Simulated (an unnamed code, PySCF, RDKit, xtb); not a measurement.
**AlGe2HCl+: from the formula to a structure**

Task: start from the formula AlGe2HCl+ (charge +1), draw up candidate structures, narrow them down in stages, and characterise the one that lies lowest at 298.15 K.

The funnel: GFN2-xTB relaxations, single points with a density functional, relaxations at PBE0-D3(BJ)/def2-SVP, harmonic vibrations, and a last energy at a higher level. All values are calculated.

7 further runs of the same task are left out: 2 that didn't finish, 5 set aside as unsound or not needed.

## Step 1: Candidates

All bonding patterns within simple valence rules are listed by program: one Lewis structure each, at most two rings and one unusual centre or charged pair. O–O, O–halogen and N–halogen bonds and N–N–N chains are not drawn. That gives 23 candidates.

c099 [Cl][Ge]1=[GeH][Al+]1; c101 [Al]/[GeH]=[Ge+]\[Cl]; c115 [Al][Ge]([Cl])=[GeH+] (triplet); c129 [Al]/[Ge+]=[GeH]\[Cl] (triplet); c196 [Cl][Ge@@H]1[Al+][Ge]1 (triplet); c204 [Al]/[GeH]=[Ge+]/[Cl]; c254 [Cl][Ge]1=[Ge+][AlH]1; c307 [Cl][Al+][GeH]=[Ge]; c347 [AlH+][Ge]#[Ge][Cl]; c379 [Al]/[GeH]=[Ge+]/[Cl] (triplet); c459 [Cl][Al+][Ge]#[GeH]; c566 [AlH+][Ge]([Cl])=[Ge]; c577 [AlH+][Ge]([Cl])=[Ge] (triplet); c600 [Al][Ge]([Cl])=[GeH+]; c611 [Cl][AlH][Ge]#[Ge+]; c613 [Cl][Al+][GeH]=[Ge] (triplet); c626 [Cl][Ge@@H]1[Al+][Ge]1; c714 [Al]/[Ge+]=[GeH]/[Cl] (triplet); c775 [Al]/[Ge+]=[GeH]\[Cl]; c794 [Al]/[Ge+]=[GeH]/[Cl]; c933 [Cl][AlH-]1[Ge+]=[Ge+]1; c937 [Al]/[GeH]=[Ge+]\[Cl] (triplet); c993 [Cl][Al]1[Ge+]=[GeH]1.

Candidates are built by distance geometry, with a force field where one applies, in up to four conformers (letters a to d). 10 starts with atoms placed at random are added, to find patterns that the rules miss.

## Step 2: First filter: tight binding

All 50 starts are relaxed the same way. One of them, c993a (enumerated, embedded by distance geometry and UFF), in full:

Contents of start.xyz:

```xyz
5
c993a
Al    -0.625755    -1.403950    -1.626738
Cl    -0.064152    -3.593905    -1.927397
Ge    -2.000813    -0.724284     0.386798
Ge    -1.879877     0.280285    -1.682133
H     -2.435781     1.211615    -1.844094
```

Launch:

```bash
xtb start.xyz --gfn 2 --opt --chrg 1
```

Output, shortened:

```text
* xtb version 6.7.1
[...]
          :  # basis functions                  41          :
[...]
          :  # electrons                        18          :
[...]
          :  Hamiltonian                  GFN2-xTB          :
[...]
          :  net charge                          1          :
          :  unpaired electrons                  0          :
[...]
   *** convergence criteria satisfied after 23 iterations ***
[...]
   *** GEOMETRY OPTIMIZATION CONVERGED AFTER 26 ITERATIONS ***
[...]
   *** convergence criteria satisfied after 3 iterations ***
[...]
         ::                     SUMMARY                     ::
         :::::::::::::::::::::::::::::::::::::::::::::::::::::
         :: total energy              -9.618252203146 Eh    ::
         :: gradient norm              0.000914541799 Eh/a0 ::
         :: HOMO-LUMO gap              1.468239109554 eV    ::
         ::.................................................::
         :: SCC energy                -9.649083140662 Eh    ::
         :: -> isotropic ES            0.083912497223 Eh    ::
         :: -> anisotropic ES         -0.010384273450 Eh    ::
         :: -> anisotropic XC         -0.014054238850 Eh    ::
         :: -> dispersion             -0.003764692217 Eh    ::
         :: repulsion energy           0.030830937516 Eh    ::
         :: add. restraining           0.000000000000 Eh    ::
         :: total charge               1.000000000000 e     ::
         :::::::::::::::::::::::::::::::::::::::::::::::::::::
[...]
         9        2.0000           -0.5342912             -14.5388 (HOMO)
        10                         -0.4803344             -13.0706 (LUMO)
[...]
          | TOTAL ENERGY               -9.618252203146 Eh   |
          | GRADIENT NORM               0.000914541799 Eh/α |
          | HOMO-LUMO GAP               1.468239109554 eV   |
           -------------------------------------------------
[...]
```

## Step 3: Distinct minima at GFN2-xTB

50 of the 50 relaxations converged; 26 ended on a minimum already found. 24 distinct structures remain, the lowest 22 here:

```tsv
label	start	SMILES after	spin	energy (kcal/mol)	note
c935	random and drawn	[Cl][Al]1[Ge]2[H][Ge]12 ‡	singlet	0.0	H-bridged
c566a	drawn and random	[Cl][AlH]1[Ge][Ge]1 ‡	singlet	8.5	bonds changed
c775a	drawn	[Cl][Al]1[Ge+]=[GeH]1	singlet	8.8	bonds changed
c600a	drawn and random	[Cl][Al]1[Ge][GeH]1 ‡	singlet	11.1	bonds changed
c101b	drawn and random	[Cl][Al]1[Ge][GeH]1 ‡	singlet	11.1	bonds changed
c208	random	[Al]1[Cl][Ge][GeH]1 ‡	singlet	11.2	
c799	random	[AlH]1[Ge]2[Cl][Ge]12 ‡	singlet	14.6	
c611a	drawn	[Cl][AlH][Ge][Ge] ‡	singlet	22.3	
c254a	drawn	[Cl][Ge]1[AlH][Ge]1 ‡	singlet	23.3	
c577a	drawn	[Cl][AlH][Ge][Ge] ‡	triplet	24.0	bonds changed
c613b	drawn	[Cl][Al][Ge][GeH] ‡	triplet	26.2	bonds changed
c577b	drawn	[Cl][AlH]1[Ge][Ge]1 ‡	triplet	28.1	bonds changed
c196a	drawn	[AlH][Ge][Ge][Cl] ‡	triplet	32.7	bonds changed
c613a	drawn	[Cl][Al][GeH][Ge] ‡	triplet	35.1	
c347a	drawn	[Al][GeH][Ge][Cl] ‡	singlet	37.2	bonds changed
c204b	drawn	[Al][GeH][Ge][Cl] ‡	singlet	37.3	
c937c	drawn	[Al][GeH][Ge][Cl] ‡	triplet	46.7	
c937b	drawn	[Al][GeH][Ge][Cl] ‡	triplet	46.8	
c115b	drawn	[Al][GeH][Ge][Cl] ‡	triplet	48.0	bonds changed
c115a	drawn	[Al][GeH][Ge][Cl] ‡	triplet	48.0	bonds changed
c129a	drawn	[Al]1[Cl][GeH][Ge]1 ‡	triplet	48.1	bonds changed
c380	random	[ClH][Al]1[Ge][Ge]1 ‡	singlet	56.8
```

‡ marks the bonded skeleton alone, with all bonds drawn single: no Lewis structure was assigned that passes a check against the bond lengths.

GFN2-xTB has no spin polarisation, so it can't rank spin states and is rough for open shells.

## Step 4: Screening with a density functional

A choice of the minima (the low ones first, few conformers of a pattern, up to a cap) and the lowest that fell apart get a single point at r2SCAN-D4/def2-SVP on the tight-binding geometry, and one at HF/STO-3G for comparison. The lowest singlets are also tried as triplets at the same geometry (label ending in t). The first, c935:

Contents of input.yaml:

```yaml
crystal:
  periodic: [false, false, false]
  atoms:
    - {symbol: Al, position_ang: [-0.355136, -0.218372, 0.592641]}
    - {symbol: Cl, position_ang: [-0.141520, -1.827513, 1.740460]}
    - {symbol: Ge, position_ang: [-0.322526, 0.881978, -1.716431]}
    - {symbol: Ge, position_ang: [-0.940716, 2.244268, 0.257052]}
    - {symbol: H, position_ang: [0.798167, 1.713098, -0.388343]}
basis:
  gaussian: {orbitals: def2-SVP}
scf: {lower_state_search: "off"}
output: {orbitals: {seedname: orbitals}}
total_charge: 1
hamiltonian: {xc: {name: r2SCAN}, dispersion: d4}
```

Launch:

```bash
dft run input.yaml --threads 1 --pin off --max-ram 2610MiB --events-out events.jsonl --progress --plain --runs-dir runs
```

Output, shortened:

```text
Warning: RAYON_NUM_THREADS=1 ignored (pool sized by the plan → 1); use --threads N
Functional definition: r2SCAN
  name "r2SCAN"
[...]
1148 factors; their error is unknown
[...]
mean field -132144.01151529 eV, -4856.2028527588 hartree, gradient 3.9e-6 eV, S^2 0.000000; 0 other end points of the search recorded, 0 dependent functions left out
reference -132144.01152499 eV, -4856.2028531154 hartree; 47, 47 occupied and 58, 58 virtual orbitals, 1148 factors
Total energy: -132144.04902288 eV, -4856.2042311372 hartree
Checks for a lower state left out: stability, starts, cluster_reference, orbital_swaps, neighbouring_geometries, increment
```

It took 8.8 s on 1 thread of Intel Xeon at 2.50GHz (Skylake/Cascade Lake), shared host.

Relative energies in kcal/mol, each column from its lowest structure that stays in one piece:

```tsv
label	SMILES	spin	GFN2-xTB	HF/STO-3G	r2SCAN-D4/def2-SVP
c775a	[Cl][Al]1[Ge+]=[GeH]1	singlet	8.8	12.1	0.0
c935	[Cl][Al]1[Ge]2[H][Ge]12 ‡	singlet	0.0	25.4	2.6
c600a	[Cl][Al]1[Ge][GeH]1 ‡	singlet	11.1	42.3	9.6
c101b	[Cl][Al]1[Ge][GeH]1 ‡	singlet	11.1	42.3	9.8
c935t	[Cl][Al]1[Ge]2[H][Ge]12 ‡	triplet	–	–	13.0
c577a	[Cl][AlH][Ge][Ge] ‡	triplet	24.0	0.0	14.3
c566a	[Cl][AlH]1[Ge][Ge]1 ‡	singlet	8.5	21.5	17.2
c577b	[Cl][AlH]1[Ge][Ge]1 ‡	triplet	28.1	13.3	18.5
c254a	[Cl][Ge]1[AlH][Ge]1 ‡	singlet	23.3	35.7	18.8
c775at	[Cl][Al]1[Ge+]=[GeH]1	triplet	–	–	20.8
c613a	[Cl][Al][GeH][Ge] ‡	triplet	35.1	6.2	22.5
c613b	[Cl][Al][Ge][GeH] ‡	triplet	26.2	14.1	22.9
c799	[AlH]1[Ge]2[Cl][Ge]12 ‡	singlet	14.6	28.3	27.1
c196a	[AlH][Ge][Ge][Cl] ‡	triplet	32.7	14.8	29.8
c937c	[Al][GeH][Ge][Cl] ‡	triplet	46.7	33.8	32.4
c611a	[Cl][AlH][Ge][Ge] ‡	singlet	22.3	28.7	33.5
c600at	[Cl][Al]1[Ge][GeH]1 ‡	triplet	–	–	37.8
c347a	[Al][GeH][Ge][Cl] ‡	singlet	37.2	41.4	39.8
c204b	[Al][GeH][Ge][Cl] ‡	singlet	37.3	42.3	40.2
```

‡ marks the bonded skeleton alone, with all bonds drawn single: no Lewis structure was assigned that passes a check against the bond lengths.

Measured from c775a, GFN2-xTB misplaces c799 by 21 kcal/mol against r2SCAN-D4/def2-SVP, so minima dropped on its energies alone could hide the lowest isomer.

## Step 5: A second chance for lost patterns

Some ordinary bonding patterns rearranged or fell apart under GFN2-xTB. Their starts are relaxed at r2SCAN-D4/def2-SVP instead (label ending in r). The first, c347ar:

Contents of input.yaml:

```yaml
crystal:
  periodic: [false, false, false]
  atoms:
    - {symbol: Al, position_ang: [-2.888601, -0.717669, -2.815657]}
    - {symbol: Cl, position_ang: [0.352628, -1.113378, -0.176612]}
    - {symbol: Ge, position_ang: [-1.579909, -0.803565, -1.424958]}
    - {symbol: Ge, position_ang: [-1.468442, -0.488553, 0.727596]}
    - {symbol: H, position_ang: [-1.362376, -1.110415, -3.107132]}
basis:
  gaussian:
    orbitals: def2-SVP
total_charge: 1
hamiltonian:
  xc: r2scan
  dispersion: d4
scf:
  lower_state_search: "off"
relax:
  f_tol: 0.01
output: {orbitals: {seedname: orbitals}}
```

Launch:

```bash
dft run input.yaml --threads 1 --pin off --max-ram 2610MiB --events-out events.jsonl --progress --plain --runs-dir runs
```

Output, shortened:

```text
Warning: RAYON_NUM_THREADS=1 ignored (pool sized by the plan → 1); use --threads N
[...]
[... 2 set-up lines as earlier in the session ...]
[...]
1148 factors; their error is unknown
[...]
mean field -132138.52891499 eV, -4856.0013709142 hartree, gradient 1.2e-6 eV, S^2 0.000000; 0 other end points of the search recorded, 0 dependent functions left out
[...]
reference -132138.52892478 eV, -4856.0013712740 hartree; 47, 47 occupied and 58, 58 virtual orbitals, 1148 factors
[...]
Atom 1 at    -0.936410    -2.102324    -0.435935 Å, force     0.000280    -0.007480     0.008212 eV/Å
Atom 2 at    -1.608874    -0.084140    -1.769430 Å, force    -0.008232    -0.003069    -0.007654 eV/Å
Atom 3 at    -0.569519     0.032067     0.490824 Å, force     0.001815    -0.000511    -0.001010 eV/Å
Atom 4 at    -0.320683    -0.090062    -2.653657 Å, force     0.002983     0.006337    -0.001208 eV/Å
Dipole moment:    -0.678634    -0.070460    -0.394321 e Å
Checks for a lower state left out: stability, starts, cluster_reference, orbital_swaps, neighbouring_geometries, increment
```

Wall time 3.3 min (1 thread of Intel Xeon at 2.50GHz (Skylake/Cascade Lake), shared host).

Energies at r2SCAN-D4/def2-SVP after that relaxation, from the lowest structure of the screen (which was not relaxed at this level):

```tsv
label	SMILES	spin	energy (kcal/mol)
c347ar	[Al][GeH]1[Cl][Ge]1 ‡	singlet	16.1
```

‡ marks the bonded skeleton alone, with all bonds drawn single: no Lewis structure was assigned that passes a check against the bond lengths.

## Step 6: Refinement at PBE0-D3(BJ)/def2-SVP

6 candidates are relaxed at PBE0-D3(BJ)/def2-SVP (chosen among the lowest in one piece, with other spins of them). The first, c775a:

Contents of input.yaml:

```yaml
crystal:
  periodic: [false, false, false]
  atoms:
    - {symbol: Al, position_ang: [-1.686931, -2.147159, -0.838966]}
    - {symbol: Cl, position_ang: [-1.270977, -2.508438, -2.749943]}
    - {symbol: Ge, position_ang: [-2.669177, -2.586103, 1.437983]}
    - {symbol: Ge, position_ang: [-1.481396, -0.616993, 1.172702]}
    - {symbol: H, position_ang: [-0.628622, 0.621621, 0.679184]}
basis:
  gaussian:
    orbitals: def2-SVP
hamiltonian:
  xc: pbe0
  dispersion: d3bj
scf:
  lower_state_search: off
relax:
  f_tol: 0.003
total_charge: 1
```

Launch:

```bash
dft run input.yaml --threads 1 --pin off --max-ram 2610MiB --events-out events.jsonl --progress --plain --runs-dir runs
```

Output, shortened:

```text
Warning: RAYON_NUM_THREADS=1 ignored (pool sized by the plan → 1); use --threads N
[...]
Functional definition: PBE0
  name "PBE0"
[...]
1065 factors; integrals over basis functions are off by at most 3.0e-4 eV
[...]
mean field -132124.43535890 eV, -4855.4834422805 hartree, gradient 1.1e-6 eV, S^2 0.000000; 0 other end points of the search recorded, 0 dependent functions left out
[...]
Atom 1 at    -1.328259    -2.680816    -2.871020 Å, force    -0.000066    -0.000122    -0.000010 eV/Å
Atom 2 at    -2.583070    -2.470706     1.371475 Å, force    -0.000151    -0.000149     0.000210 eV/Å
Atom 3 at    -1.424510    -0.572514     1.073767 Å, force     0.000101     0.000224     0.000072 eV/Å
Atom 4 at    -0.664075     0.764462     1.035914 Å, force    -0.000030    -0.000011     0.000078 eV/Å
Dipole moment:     0.029232     0.165801     0.196460 e Å
Checks for a lower state left out: stability, starts, cluster_reference, orbital_swaps, neighbouring_geometries, increment
```

It took 72 s on 1 thread of Intel Xeon at 2.50GHz (Skylake/Cascade Lake), shared host.

Energy change by step (eV): 0.0000, -0.1227, -0.1579, -0.1146, -0.1631, -0.1631, -0.1632, -0.1632.

After the run. Bond lengths: Al1–Cl2 2.044 Å, Al1–Ge3 2.440 Å, Ge3–Ge4 2.244 Å, Ge4–H5 1.539 Å. Angles: Cl2–Al1–Ge3 161.9°, Al1–Ge3–Ge4 68.3°, Ge3–Ge4–H5 173.5°.

## Step 7: The relaxed candidates

```tsv
label	spin	r2SCAN-D4/def2-SVP (kcal/mol)	PBE0-D3(BJ)/def2-SVP, relaxed (kcal/mol)	time	note
c935	singlet	2.6	0.0	2.3 min	H-bridged
c775a	singlet	0.0	0.9	72 s	
c600a	singlet	9.6	6.6	1.9 min	H-bridged
c101b	singlet	9.8	6.6	84 s	same minimum as c600a
c935t	triplet	13.0	13.0	2.9 min	H-bridged
c577a	triplet	14.3	15.5	3.3 min
```

c935: Bond lengths: Al1–Cl2 2.044 Å, Al1–Ge4 2.429 Å, Ge3–Ge4 2.418 Å, Ge4–H5 1.755 Å. Angles: Cl2–Al1–Ge4 169.1°, Al1–Ge4–Ge3 75.7°, Al1–Ge4–H5 74.2°, Ge3–Ge4–H5 49.6°. H5 bridges Ge4 and Ge3 (1.755 and 1.850 Å).

c775a: Bond lengths: Al1–Cl2 2.044 Å, Al1–Ge3 2.440 Å, Ge3–Ge4 2.244 Å, Ge4–H5 1.539 Å. Angles: Cl2–Al1–Ge3 161.9°, Al1–Ge3–Ge4 68.3°, Ge3–Ge4–H5 173.5°.

c600a: Bond lengths: Al1–Cl2 2.151 Å, Al1–Ge3 2.442 Å, Ge3–Ge4 2.555 Å, Ge3–H5 1.803 Å. Angles: Cl2–Al1–Ge3 121.3°, Al1–Ge3–Ge4 68.4°, Al1–Ge3–H5 63.1°, Ge4–Ge3–H5 47.9°. H5 bridges Ge3 and Ge4 (1.803 and 1.897 Å).

c101b: Bond lengths: Al1–Cl2 2.150 Å, Al1–Ge3 2.441 Å, Ge3–Ge4 2.555 Å, Ge3–H5 1.804 Å. Angles: Cl2–Al1–Ge3 121.4°, Al1–Ge3–Ge4 68.4°, Al1–Ge3–H5 63.1°, Ge4–Ge3–H5 47.9°. H5 bridges Ge3 and Ge4 (1.804 and 1.897 Å).

## Step 8: Harmonic analysis of the finalists

The lowest few in one piece go on as finalists (c935t, c577a drop out). Harmonic vibrations at PBE0-D3(BJ)/def2-SVP test each finalist and give the zero-point energy and the thermal terms. The first, c935:

Contents of input.yaml:

```yaml
basis:
  gaussian: {orbitals: def2-SVP}
crystal:
  periodic: [false, false, false]
  atoms:
    - {symbol: Al, position_ang: [-0.380045, -0.150236, 0.866882]}
    - {symbol: Cl, position_ang: [-0.148006, -1.975432, 1.757520]}
    - {symbol: Ge, position_ang: [-0.286310, 1.024574, -1.861513]}
    - {symbol: Ge, position_ang: [-0.857100, 2.137922, 0.207133]}
    - {symbol: H, position_ang: [0.709730, 1.756632, -0.484643]}
total_charge: 1
hamiltonian: {xc: pbe0, dispersion: d3bj}
scf: {lower_state_search: off}
phonons: {}
```

Launch:

```bash
dft run input.yaml --threads 1 --pin off --max-ram 2610MiB --events-out events.jsonl --progress --plain --runs-dir runs
```

Output, shortened:

```text
Warning: RAYON_NUM_THREADS=1 ignored (pool sized by the plan → 1); use --threads N
[... 2 set-up lines as earlier in the session ...]
[...]
1066 factors; integrals over basis functions are off by at most 2.3e-4 eV
[...]
mean field -132124.62899151 eV, -4855.4905581481 hartree, gradient 5.1e-6 eV, S^2 0.000000; 0 other end points of the search recorded, 0 dependent functions left out
[...]
Atom 3 at    -0.857100     2.137922     0.207133 Å, force    -0.000310     0.001106    -0.001421 eV/Å
Atom 4 at     0.709730     1.756632    -0.484643 Å, force    -0.000244    -0.000514     0.000476 eV/Å
Dipole moment:    -0.084563     0.046678    -0.030545 e Å
Vibrations: 58.60 85.47 121.31 220.43 273.89 505.61 646.90 938.89 1408.39 cm⁻¹, zero-point energy 0.264055 eV
Checks for a lower state left out: stability, starts, cluster_reference, orbital_swaps, neighbouring_geometries, increment
```

Wall time 3.8 min (1 thread of Intel Xeon at 2.50GHz (Skylake/Cascade Lake), shared host).

## Step 9: Thermal terms of the finalists

At 298.15 K and 1 atm, ideal gas, rigid rotor and harmonic oscillator:

```tsv
label	SMILES	spin	point group	lowest mode (cm⁻¹)	zero-point (kcal/mol)	G − E (kcal/mol)
c935	[Cl][Al][Ge]1[H][Ge]1 ‡	singlet	C1	59	6.1	-15.9
c775a	[Cl][Al]1[Ge+]=[GeH]1	singlet	Cs	73	6.4	-14.8
c600a	[Cl][Al]1[Ge]2[H][Ge]12 ‡	singlet	C1	83	5.7	-15.6
```

Chiral structures get −RT ln 2 for their mirror image.

‡ marks the bonded skeleton alone, with all bonds drawn single: no Lewis structure was assigned that passes a check against the bond lengths.

## Step 10: Last filter: a higher level

Each finalist gets a single point at CCSD(T)/def2-SVP + MP2/def2-TZVPP - MP2/def2-SVP.

c935, CCSD(T)/def2-SVP:

Contents of input.yaml:

```yaml
crystal:
  periodic: [false, false, false]
  atoms:
    - symbol: Al
      position_ang: [-0.380045, -0.150236, 0.866882]
    - symbol: Cl
      position_ang: [-0.148006, -1.975432, 1.757520]
    - symbol: Ge
      position_ang: [-0.286310, 1.024574, -1.861513]
    - symbol: Ge
      position_ang: [-0.857100, 2.137922, 0.207133]
    - symbol: H
      position_ang: [0.709730, 1.756632, -0.484643]
basis:
  gaussian:
    orbitals: def2-SVP
total_charge: 1
correlation:
  method: ccsd_t
  frozen_orbitals: {H: 0, Ge: 9, Cl: 5, Al: 5}
```

Launch:

```bash
dft run input.yaml --threads 1 --pin off --max-ram 2610MiB --events-out events.jsonl --progress --plain --runs-dir runs
```

Output, shortened:

```text
Warning: RAYON_NUM_THREADS=1 ignored (pool sized by the plan → 1); use --threads N
Functional definition: HF
  name "HF"
[...]
999 factors; integrals over basis functions are off by at most 8.7e-4 eV
[...]
mean field -132023.51113788 eV, -4851.7745455672 hartree, gradient 3.8e-6 eV, S^2 0.000000; 1 other end points of the search recorded, 0 dependent functions left out; unrestricted orbitals would lower it
28 core orbitals not correlated: weight in the atoms' cores, before any rotation towards them, 1.000 or more for the frozen orbitals, at most 0.000 for the correlated occupied ones
reference -132023.51113788 eV, -4851.7745455672 hartree; 19, 19 occupied and 58, 58 virtual orbitals, 999 factors
second order -16.53567241 eV of doubles, -0.00000000 eV of singles
cycle   1  -16.33704772 eV  change    2.0e-1 eV  update   1.2e-1
[...]
cycle  12  -16.96579025 eV  change    1.5e-5 eV  update   3.2e-5
perturbative correction -0.67235588 eV, -0.0247086227 hartree
Total energy: -132041.14928400 eV, -4852.4227354816 hartree
```

It took 36 s on 1 thread of Intel Xeon at 2.50GHz (Skylake/Cascade Lake), shared host.

## Step 11: c935 at MP2/def2-TZVPP

Edit input.yaml of step 10 so:

```diff
@@ -15,6 +15,6 @@
   gaussian:
-    orbitals: def2-SVP
+    orbitals: def2-TZVPP
 total_charge: 1
 correlation:
-  method: ccsd_t
+  method: mp2
   frozen_orbitals: {H: 0, Ge: 9, Cl: 5, Al: 5}
```

Launch:

```bash
dft run input.yaml --threads 1 --pin off --max-ram 2610MiB --events-out events.jsonl --progress --plain --runs-dir runs
```

Output, shortened:

```text
Warning: RAYON_NUM_THREADS=1 ignored (pool sized by the plan → 1); use --threads N
[... 2 set-up lines as earlier in the session ...]
[...]
1233 factors; integrals over basis functions are off by at most 6.7e-4 eV
[...]
mean field -132044.59295744 eV, -4852.5492881462 hartree, gradient 2.8e-6 eV, S^2 0.000000; 0 other end points of the search recorded, 0 dependent functions left out; unrestricted orbitals would lower it
28 core orbitals not correlated: weight in the atoms' cores, before any rotation towards them, 1.000 or more for the frozen orbitals, at most 0.000 for the correlated occupied ones
reference -132044.59295744 eV, -4852.5492881462 hartree; 19, 19 occupied and 147, 147 virtual orbitals, 1233 factors
second order -19.36326479 eV of doubles, -0.00000000 eV of singles
Total energy: -132063.95622223 eV, -4853.2608750022 hartree
```

It took 28 s on 1 thread of Intel Xeon at 2.50GHz (Skylake/Cascade Lake), shared host; peak memory 0.48 GiB.

## Step 12: c775a at CCSD(T)/def2-SVP

Contents of input.yaml:

```yaml
crystal:
  periodic: [false, false, false]
  atoms:
    - {symbol: Al, position_ang: [-1.737189, -2.277499, -0.909175]}
    - {symbol: Cl, position_ang: [-1.328259, -2.680816, -2.871020]}
    - {symbol: Ge, position_ang: [-2.583070, -2.470706, 1.371475]}
    - {symbol: Ge, position_ang: [-1.424510, -0.572514, 1.073767]}
    - {symbol: H, position_ang: [-0.664075, 0.764462, 1.035914]}
basis:
  gaussian: {orbitals: def2-SVP}
total_charge: 1
correlation: {method: ccsd_t, frozen_orbitals: {H: 0, Ge: 9, Cl: 5, Al: 5}}
```

Launch:

```bash
dft run input.yaml --threads 1 --pin off --max-ram 2610MiB --events-out events.jsonl --progress --plain --runs-dir runs
```

Output, shortened:

```text
Warning: RAYON_NUM_THREADS=1 ignored (pool sized by the plan → 1); use --threads N
[... 2 set-up lines as earlier in the session ...]
[...]
999 factors; integrals over basis functions are off by at most 1.4e-3 eV
[...]
mean field -132023.45819592 eV, -4851.7725999859 hartree, gradient 3.1e-6 eV, S^2 0.000000; 1 other end points of the search recorded, 0 dependent functions left out; unrestricted orbitals would lower it
[...]
reference -132023.45819592 eV, -4851.7725999859 hartree; 19, 19 occupied and 58, 58 virtual orbitals, 999 factors
second order -16.87051651 eV of doubles, -0.00000000 eV of singles
cycle   1  -17.08775905 eV  change    1.1e-4 eV  update   7.3e-4
[...]
cycle   6  -17.08781207 eV  change   -2.1e-5 eV  update   9.6e-6
perturbative correction -0.72823710 eV, -0.0267622198 hartree
Total energy: -132041.27424509 eV, -4852.4273277167 hartree
```

It took 35 s on 1 thread of Intel Xeon at 2.50GHz (Skylake/Cascade Lake), shared host.

For c935, c775a, c600a the log finds that unrestricted Hartree-Fock orbitals lie lower, a sign to watch the closed-shell reference there.

(Continued in part 2 of 2.)
